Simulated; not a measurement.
# Ca: a trial structure relaxed

Program: an electronic-structure code. Level of theory: DFT PBEsol, scalar-relativistic, plane waves, PAW. These are calculated values, not measurements.

### Step 1. The system as given

Symmetry: Cmce, No. 64, orthorhombic system. Conventional cell: a = 5.994 Å, b = 10.159 Å, c = 6.002 Å, α = 90.00°, β = 90.00°, γ = 90.00°. Ca (site symmetry m) has 7 Ca at 3.24 to 3.71 Å as nearest neighbours.

Coordinates:

```
CELL_PARAMETERS angstrom
2.99701 -5.07938 0.00000
2.99701 5.07938 0.00000
0.00000 0.00000 6.00200
ATOMIC_POSITIONS crystal
Ca 0.15250 0.84750 0.07850
Ca 0.65250 0.34750 0.42150
Ca 0.84750 0.15250 0.92150
Ca 0.34750 0.65250 0.57850
```

This is candidate A: alpha-gallium type (Cmce, No. 64).

(A quick probe on a coarse mesh, which set the mesh and smearing, is not shown.)

### Step 3. The relaxation (candidate A)

input.yaml reads:

```yaml
crystal:
  lattice:
    - [2.9970133809, -5.0793818907, 0.0]
    - [2.9970133809, 5.0793818907, 0.0]
    - [0.0, 0.0, 6.0019998392]
  atoms:
    - { symbol: Ca, position: [0.1525, 0.8475, 0.0785] }
    - { symbol: Ca, position: [0.6525, 0.3475, 0.4215] }
    - { symbol: Ca, position: [0.8475, 0.1525, 0.9215] }
    - { symbol: Ca, position: [0.3475, 0.6525, 0.5785] }
basis:
  ecutwfc: 420
kpoints:
  mp_grid: { grid: [10, 10, 8] }
hamiltonian:
  xc: pbesol
scf:
  occupations: { method: gaussian, width: 0.1 }
output:
  forces: true
  stress: true
  eigenvalues: true
relax:
  adjacent_minimum: "off"
  f_tol: 0.01
  max_steps: 80
  cell: { stress_tol: 0.05 }
```

Q: Estimate wall time and peak memory on 1 thread of an x86-64 CPU, shared host.

About 4.1 min, with a peak of 0.82 GiB.
